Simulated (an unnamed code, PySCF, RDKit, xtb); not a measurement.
# Which structure has the formula C2H2LiNa?, part 2 of 2

Task: start from the formula C2H2LiNa, draw up candidate structures, narrow them down in stages, and characterise the one that lies lowest at 298.15 K.

xtb, the unnamed code and PySCF; isolated molecules. The steps go on from the part before.

## Step 12: Density, orbitals and dipole (PBE0/def2-TZVPD)

Input file input.yaml:

```yaml
crystal:
  periodic: [false, false, false]
  atoms:
    - {symbol: C, position_ang: [-0.479895, -0.872232, 1.633529]}
    - {symbol: C, position_ang: [0.067958, 0.146917, 1.193042]}
    - {symbol: Li, position_ang: [0.771010, 1.706284, 0.121266]}
    - {symbol: Na, position_ang: [-0.844006, -0.071648, -1.051526]}
    - {symbol: H, position_ang: [0.189297, 1.674779, -1.528061]}
    - {symbol: H, position_ang: [-0.909935, -1.737850, 2.111611]}
basis:
  gaussian:
    orbitals: def2-TZVPD
hamiltonian:
  xc: pbe0
output: {forces: true, orbitals: {seedname: orbitals}}
```

Launch:

```console
$ dft run input.yaml --threads 1 --pin off --max-ram 2610MiB --events-out events.jsonl --progress --plain --runs-dir runs
```

The log of the run (excerpt; [...] marks lines left out):

```text
Warning: RAYON_NUM_THREADS=1 ignored (pool sized by the plan → 1); use --threads N
Functional definition: PBE0
  name "PBE0"
[...]
945 factors; their error is unknown
[...]
mean field -6720.72226940 eV, -246.9819879312 hartree, gradient 8.8e-6 eV, S^2 0.000000; 0 other end points of the search recorded, 0 dependent functions left out
[...]
reference -6720.72231969 eV, -246.9819897793 hartree; 14, 14 occupied and 130, 130 virtual orbitals, 945 factors
Total energy: -6720.72231969 eV, -246.9819897793 hartree
Atom 0 at    -0.479895    -0.872232     1.633529 Å, force     0.281917     0.521464    -0.220484 eV/Å
Atom 1 at     0.067958     0.146917     1.193042 Å, force    -0.408841    -0.778797     0.365558 eV/Å
Atom 2 at     0.771010     1.706284     0.121266 Å, force    -0.034986    -0.035918    -0.030789 eV/Å
Atom 3 at    -0.844006    -0.071648    -1.051526 Å, force     0.023566     0.019439     0.030150 eV/Å
Atom 4 at     0.189297     1.674779    -1.528061 Å, force     0.002425    -0.002791     0.012866 eV/Å
Atom 5 at    -0.909935    -1.737850     2.111611 Å, force     0.135919     0.276603    -0.157301 eV/Å
Dipole moment:    -0.330507    -0.321627    -0.324919 e Å
```

It took 4.5 s on 1 thread of Arm Neoverse V2, shared host.

## Step 13: Frequencies after a tight-binding relaxation (GFN2-xTB)

Input file start.xyz:

```xyz
6
c745
C     -0.479895    -0.872232     1.633529
C      0.067958     0.146917     1.193042
Li     0.771010     1.706284     0.121266
Na    -0.844006    -0.071648    -1.051526
H      0.189297     1.674779    -1.528061
H     -0.909935    -1.737850     2.111611
```

Launch:

```console
$ xtb start.xyz --gfn 2 --ohess tight
```

The log of the run (excerpt; [...] marks lines left out):

```text
* xtb version 6.7.1
[...]
          :  # basis functions                  18          :
[...]
          :  # electrons                        12          :
[...]
          :  Hamiltonian                  GFN2-xTB          :
[...]
          :  net charge                          0          :
          :  unpaired electrons                  0          :
[...]
   *** convergence criteria satisfied after 14 iterations ***
[...]
   *** GEOMETRY OPTIMIZATION CONVERGED AFTER 14 ITERATIONS ***
[...]
   *** convergence criteria satisfied after 3 iterations ***
[...]
         ::                     SUMMARY                     ::
         :::::::::::::::::::::::::::::::::::::::::::::::::::::
         :: total energy              -5.721779502405 Eh    ::
         :: gradient norm              0.000103522814 Eh/a0 ::
         :: HOMO-LUMO gap              3.246546221543 eV    ::
         ::.................................................::
         :: SCC energy                -5.858295578965 Eh    ::
         :: -> isotropic ES            0.060375205530 Eh    ::
         :: -> anisotropic ES          0.016873289782 Eh    ::
         :: -> anisotropic XC          0.005733474522 Eh    ::
         :: -> dispersion             -0.003123716035 Eh    ::
         :: repulsion energy           0.136516076560 Eh    ::
         :: add. restraining           0.000000000000 Eh    ::
         :: total charge              -0.000000000000 e     ::
         :::::::::::::::::::::::::::::::::::::::::::::::::::::
[...]
         6        2.0000           -0.3250607              -8.8454 (HOMO)
         7                         -0.2057525              -5.5988 (LUMO)
[...]
     #   Z          covCN         q      C6AA      α(0)
     1   6          2.379    -0.148    32.766     9.321
     2   6          2.467    -0.306    36.913     9.918
     3   3          2.504     0.299    38.623    18.796
     4  11          2.964     0.567    69.867    27.050
     5   1          1.569    -0.418    58.501    11.940
     6   1          0.927     0.005     2.968     2.694
[...]
          | TOTAL ENERGY               -5.721779502396 Eh   |
          | TOTAL ENTHALPY             -5.692455901739 Eh   |
          | TOTAL FREE ENERGY          -5.729095785945 Eh   |
          | GRADIENT NORM               0.000103382264 Eh/α |
[...]
```

## Step 14: Electronic excitations (TD-CAM-B3LYP/def2-SVPD)

An in-house driver calls PySCF's response routines at TD-CAM-B3LYP/def2-SVPD; it has no typed input.

The log of the run:

```text
coarse grid: 6112 points
cycle   1  E = -246.9057203080  dE = -2.455e-02  |g| = 4.262e-01  |ddm| = 3.628e+00
cycle   2  E = -246.8887393192  dE =  1.698e-02  |g| = 5.254e-01  |ddm| = 1.674e+00
cycle   3  E = -246.9656987858  dE = -7.696e-02  |g| = 9.357e-02  |ddm| = 6.757e-01
cycle   4  E = -246.9679795658  dE = -2.281e-03  |g| = 2.426e-02  |ddm| = 1.736e-01
cycle   5  E = -246.9681674999  dE = -1.879e-04  |g| = 2.499e-03  |ddm| = 5.262e-02
cycle   6  E = -246.9681725065  dE = -5.007e-06  |g| = 5.949e-04  |ddm| = 1.025e-02
final grid: 55328 points
cycle   7  E = -246.9920085099  dE = -3.122e-05  |g| = 1.705e-03  |ddm| = 1.020e-01
cycle   8  E = -246.9920091536  dE = -6.437e-07  |g| = 1.120e-03  |ddm| = 9.833e-03
cycle   9  E = -246.9920094789  dE = -3.253e-07  |g| = 4.709e-04  |ddm| = 1.772e-03
cycle  10  E = -246.9920095301  dE = -5.118e-08  |g| = 2.355e-04  |ddm| = 8.193e-04
cycle  11  E = -246.9920095456  dE = -1.549e-08  |g| = 2.633e-05  |ddm| = 3.552e-04
cycle  12  E = -246.9920095463  dE = -6.576e-10  |g| = 6.306e-06  |ddm| = 8.106e-05
converged SCF energy = -246.9920095463

Static polarisability (au): isotropic 53.131, principal 44.560 50.580 64.252

Singlet excitations
state   eV       nm        f      main configurations
  1   4.5473    272.7   0.07526   H->L 0.87
  2   5.0496    245.5   0.04079   H->L+1 0.85
  3   5.1721    239.7   0.08770   H->L+2 0.76, H->L+4 0.17
  4   5.3951    229.8   0.03561   H-1->L 0.76
  5   5.8376    212.4   0.12375   H-2->L 0.82
  6   5.8514    211.9   0.00085   H-1->L+1 0.40, H-1->L+8 0.26, H-1->L 0.12
  7   6.0476    205.0   0.00095   H->L+4 0.59, H->L+2 0.15
  8   6.0792    203.9   0.09136   H->L+3 0.77

Triplet excitations (Tamm-Dancoff, eV): 4.1426 4.7139 4.7927
```

The roots found:

```tsv
excited state	energy (eV)	strength
1	4.547	0.0753
2	5.050	0.0408
3	5.172	0.0877
4	5.395	0.0356
5	5.838	0.1237
6	5.851	0.0008
7	6.048	0.0009
8	6.079	0.0914
```

## Step 15: NMR shieldings (GIAO PBE0/pcSseg-1)

An in-house driver calls PySCF's response routines at GIAO PBE0/pcSseg-1; it has no typed input.

The log of the run:

```text
coarse grid: 6112 points
cycle   1  E = -246.8456595831  dE =  2.694e-02  |g| = 4.791e-01  |ddm| = 1.966e+00
cycle   2  E = -246.7637187251  dE =  8.194e-02  |g| = 7.139e-01  |ddm| = 1.118e+00
cycle   3  E = -246.9118004868  dE = -1.481e-01  |g| = 1.814e-01  |ddm| = 7.836e-01
cycle   4  E = -246.9204989052  dE = -8.698e-03  |g| = 2.646e-02  |ddm| = 1.482e-01
cycle   5  E = -246.9206993906  dE = -2.005e-04  |g| = 4.299e-03  |ddm| = 3.674e-02
cycle   6  E = -246.9207086180  dE = -9.227e-06  |g| = 8.988e-04  |ddm| = 7.346e-03
final grid: 55328 points
cycle   7  E = -246.9351583808  dE = -3.939e-05  |g| = 4.678e-03  |ddm| = 2.405e-02
cycle   8  E = -246.9351587524  dE = -3.716e-07  |g| = 4.387e-03  |ddm| = 7.528e-03
cycle   9  E = -246.9351637668  dE = -5.014e-06  |g| = 9.343e-04  |ddm| = 4.097e-03
cycle  10  E = -246.9351639143  dE = -1.475e-07  |g| = 5.421e-04  |ddm| = 9.896e-04
cycle  11  E = -246.9351639911  dE = -7.681e-08  |g| = 4.490e-05  |ddm| = 4.344e-04
cycle  12  E = -246.9351639915  dE = -4.156e-10  |g| = 8.499e-06  |ddm| = 4.301e-05
converged SCF energy = -246.9351639915

GIAO shielding tensors (ppm)
atom      isotropic    diamagn.    paramagn.     s11        s22        s33       span
  0 C       83.707     264.324    -180.617     -7.716     -6.738    265.575    273.291
  1 C       48.672     256.070    -207.398    -78.577    -59.025    283.619    362.196
  2 Li      88.294     100.013     -11.719     81.595     84.744     98.543     16.949
  3 Na     539.011     630.219     -91.208    499.546    538.282    579.203     79.657
  4 H       27.250      27.608      -0.358     25.379     25.824     30.546      5.167
  5 H       29.726      31.754      -2.028     24.073     24.586     40.519     16.446
```

Isotropic shieldings (absolute, not shifts):

```tsv
atoms	shielding (ppm)
C1	83.7
C2	48.7
Li3	88.3
Na4	539.0
H5	27.25
H6	29.73
```

## Step 16: The cation at the same geometry (PBE0/def2-TZVPD)

Edit input.yaml of step 12 so:

```diff
@@ -12,4 +12,7 @@
     orbitals: def2-TZVPD
+total_charge: 1
+magnetization:
+  spin_polarized: true
+  initial_magnetization: 1
 hamiltonian:
-  xc: pbe0
-output: {forces: true, orbitals: {seedname: orbitals}}
+  xc: {name: PBE0}
```

Launch:

```console
$ dft run input.yaml --threads 1 --pin off --max-ram 2610MiB --events-out events.jsonl --progress --plain --runs-dir runs
```

The log of the run:

```text
Warning: RAYON_NUM_THREADS=1 ignored (pool sized by the plan → 1); use --threads N
[... 2 set-up lines as earlier in the session ...]
  parameter a = 0.25
  parameter kappa = 0.804
  parameter beta = 0.06672455060314922
  exchange = (1 - a)*pbe_x(kappa = kappa, mu = beta*pi^2/3) + a*exact_x
  correlation = pbe_c(beta = beta)
945 factors; their error is unknown
mean field evaluation 1: about -6695.9248 eV, gradient 5.4e1 eV
mean field evaluation 2: about -6588.2885 eV, gradient 1.0e2 eV
mean field evaluation 4: about -6709.5597 eV, gradient 2.4e1 eV
mean field evaluation 8: about -6712.4332 eV, gradient 1.0e0 eV
mean field evaluation 16: about -6712.4865 eV, gradient 6.2e-3 eV
mean field evaluation 32: about -6712.4865 eV, gradient 7.1e-6 eV
mean field -6712.48649170 eV, -246.6793286833 hartree, gradient 7.1e-6 eV, S^2 0.761730; 5 other end points of the search recorded, 0 dependent functions left out
reference -6712.48653464 eV, -246.6793302614 hartree; 14, 13 occupied and 130, 131 virtual orbitals, 945 factors
Total energy: -6712.48653464 eV, -246.6793302614 hartree
```

It took 17 s on 1 thread of Arm Neoverse V2, shared host.

Difference from the parent: 8.24 eV.

## Step 17: The anion at the same geometry (PBE0/def2-TZVPD)

Edit input.yaml of step 16 so:

```diff
@@ -10,9 +10,6 @@
 basis:
-  gaussian:
-    orbitals: def2-TZVPD
-total_charge: 1
-magnetization:
-  spin_polarized: true
-  initial_magnetization: 1
-hamiltonian:
-  xc: {name: PBE0}
+  gaussian: {orbitals: def2-TZVPD}
+total_charge: -1
+magnetization: {spin_polarized: true, initial_magnetization: 1}
+hamiltonian: {xc: pbe0}
+scf: {lower_state_search: off}
```

Launch:

```console
$ dft run input.yaml --threads 1 --pin off --max-ram 2610MiB --events-out events.jsonl --progress --plain --runs-dir runs
```

The log of the run (excerpt; [...] marks lines left out):

```text
Warning: RAYON_NUM_THREADS=1 ignored (pool sized by the plan → 1); use --threads N
[... 2 set-up lines as earlier in the session ...]
[...]
945 factors; their error is unknown
[...]
mean field -6720.79947620 eV, -246.9848252288 hartree, gradient 1.2e-6 eV, S^2 0.750072; 0 other end points of the search recorded, 0 dependent functions left out
reference -6720.79953091 eV, -246.9848272396 hartree; 15, 14 occupied and 129, 130 virtual orbitals, 945 factors
Total energy: -6720.79953091 eV, -246.9848272396 hartree
Checks for a lower state left out: stability, starts, cluster_reference, orbital_swaps, neighbouring_geometries, increment
```

Wall time 4.8 s (1 thread of Arm Neoverse V2, shared host).

Parent less the species with the added electron: 0.08 eV.

## Step 18: The triplet at the same geometry (PBE0/def2-TZVPD)

Edit input.yaml of step 17 so:

```diff
@@ -10,6 +10,8 @@
 basis:
-  gaussian: {orbitals: def2-TZVPD}
-total_charge: -1
-magnetization: {spin_polarized: true, initial_magnetization: 1}
-hamiltonian: {xc: pbe0}
-scf: {lower_state_search: off}
+  gaussian:
+    orbitals: def2-TZVPD
+magnetization:
+  spin_polarized: true
+  initial_magnetization: 2
+hamiltonian:
+  xc: pbe0
```

Launch:

```console
$ dft run input.yaml --threads 1 --pin off --max-ram 2610MiB --events-out events.jsonl --progress --plain --runs-dir runs
```

The log of the run (excerpt; [...] marks lines left out):

```text
Warning: RAYON_NUM_THREADS=1 ignored (pool sized by the plan → 1); use --threads N
[... 7 set-up lines as earlier in the session ...]
945 factors; their error is unknown
mean field evaluation 1: about -6699.3330 eV, gradient 4.9e1 eV
mean field evaluation 2: about -6504.6941 eV, gradient 1.1e2 eV
mean field evaluation 4: about -6708.0542 eV, gradient 3.0e1 eV
mean field evaluation 8: about -6716.3786 eV, gradient 9.9e-1 eV
mean field evaluation 16: about -6716.4299 eV, gradient 3.1e-3 eV
mean field evaluation 32: about -6715.9064 eV, gradient 3.0e0 eV
mean field -6716.42988307 eV, -246.8242456431 hartree, gradient 1.7e-5 eV, S^2 2.003065; 8 other end points of the search recorded, 0 dependent functions left out
reference -6716.42993955 eV, -246.8242477186 hartree; 15, 13 occupied and 129, 131 virtual orbitals, 945 factors
Total energy: -6716.42993955 eV, -246.8242477186 hartree
```

Run time: 24 s. Hardware: 1 thread of Arm Neoverse V2, shared host; peak memory 0.43 GiB.

It lies 4.29 eV above the singlet.

## Step 19: Stability of the closed-shell solution (PBE0/def2-SVP)

Input file run.py:

```python
from pyscf import gto, dft

system = gto.M(
    atom=[
    ('C', (-0.479895, -0.872232, 1.633529)),
    ('C', (0.067958, 0.146917, 1.193042)),
    ('Li', (0.771010, 1.706284, 0.121266)),
    ('Na', (-0.844006, -0.071648, -1.051526)),
    ('H', (0.189297, 1.674779, -1.528061)),
    ('H', (-0.909935, -1.737850, 2.111611)),
],
    basis='def2-svp',
    spin=0,
    charge=0,
    max_memory=1860,
    verbose=3,
)

myscf = dft.RKS(system, xc='pbe0')
myscf = myscf.density_fit(auxbasis='def2-universal-jkfit')
myscf.grids.level = 3
myscf.max_cycle = 100
myscf.kernel()
if not myscf.converged:
    myscf = myscf.newton().run(myscf.mo_coeff, myscf.mo_occ)

e_tot = myscf.e_tot
print('Final energy', e_tot)
mo_i, mo_e, stable_i, stable_e = myscf.stability(internal=True, external=True, return_status=True)
print('stable: internal', stable_i, 'external', stable_e)
```

Launch:

```console
$ OMP_NUM_THREADS=1 python run.py
```

The log of the run:

```text
converged SCF energy = -246.828660259885
Final energy -246.82866025988469
<class 'pyscf.df.df_jk.DFRKS'> wavefunction is stable in the internal stability analysis
<class 'pyscf.df.df_jk.DFRKS'> wavefunction is stable in the real -> complex stability analysis
<class 'pyscf.df.df_jk.DFRKS'> wavefunction is stable in the RHF/RKS -> UHF/UKS stability analysis
stable: internal True external True
```

## Step 20: Results

This closing draws on all 2 parts.

| quantity | value |
| --- | --- |
| lowest structure found | [CH][C]1[Li][H][Na]1 ‡, singlet, Cs |
| next finalist | [CH2][C]1[Li][Na]1 ‡, triplet, 38.7 kcal/mol higher in G |
| share at equilibrium, among the finalists | 100.0 % |
| funnel | 21 starts, 9 minima at GFN2-xTB, 7 screening runs, 3 relaxed, 2 ranked |
| harmonic wavenumbers, lowest and highest (PBE0-D3(BJ)/def2-SVP) | 140 and 3433 cm⁻¹ |
| rotational constants, same geometry | 0.3728, 0.1941, 0.1276 cm⁻¹ |
| dipole moment (PBE0/def2-TZVPD) | 2.71 D |
| HOMO energy (PBE0/def2-TZVPD) | -5.97 eV |
| LUMO energy (PBE0/def2-TZVPD) | -0.78 eV |
| HOMO–LUMO gap (PBE0/def2-TZVPD) | 5.18 eV |
| lowest excitation (TD-CAM-B3LYP/def2-SVPD) | 4.55 eV (f = 0.075) |
| strongest of the states computed, same level | 5.84 eV (f = 0.124) |
| lowest triplet excitation, same level, Tamm-Dancoff | 4.14 eV |
| vertical ionisation energy | 8.24 eV |
| vertical electron affinity | 0.08 eV |
| vertical triplet less singlet | +4.29 eV |

`[CH][C]1[Li][H][Na]1` ‡ comes out lowest. It came from a random start; the drawn patterns missed it. The margin of 38.7 kcal/mol over the next finalist is beyond the usual error of the last level; it says nothing of structures that weren't ranked. PBE0-D3(BJ)/def2-SVP, HF/def2-TZVPP and MP2/def2-TZVPP already put its bonding pattern lowest among the structures in one piece. Lowest found is not proven lowest: the search is finite, and each finalist counts with one conformer. Patterns outside the rules of the enumeration were met only by chance. Bonds to the alkali or alkaline-earth atom are largely ionic, and its place along soft bends is ill-defined. The lowest isomer need not be the one that is made and kept in a bottle, which depends on barriers.

‡ marks the bonded skeleton alone, with all bonds drawn single: no Lewis structure was assigned that passes a check against the bond lengths.
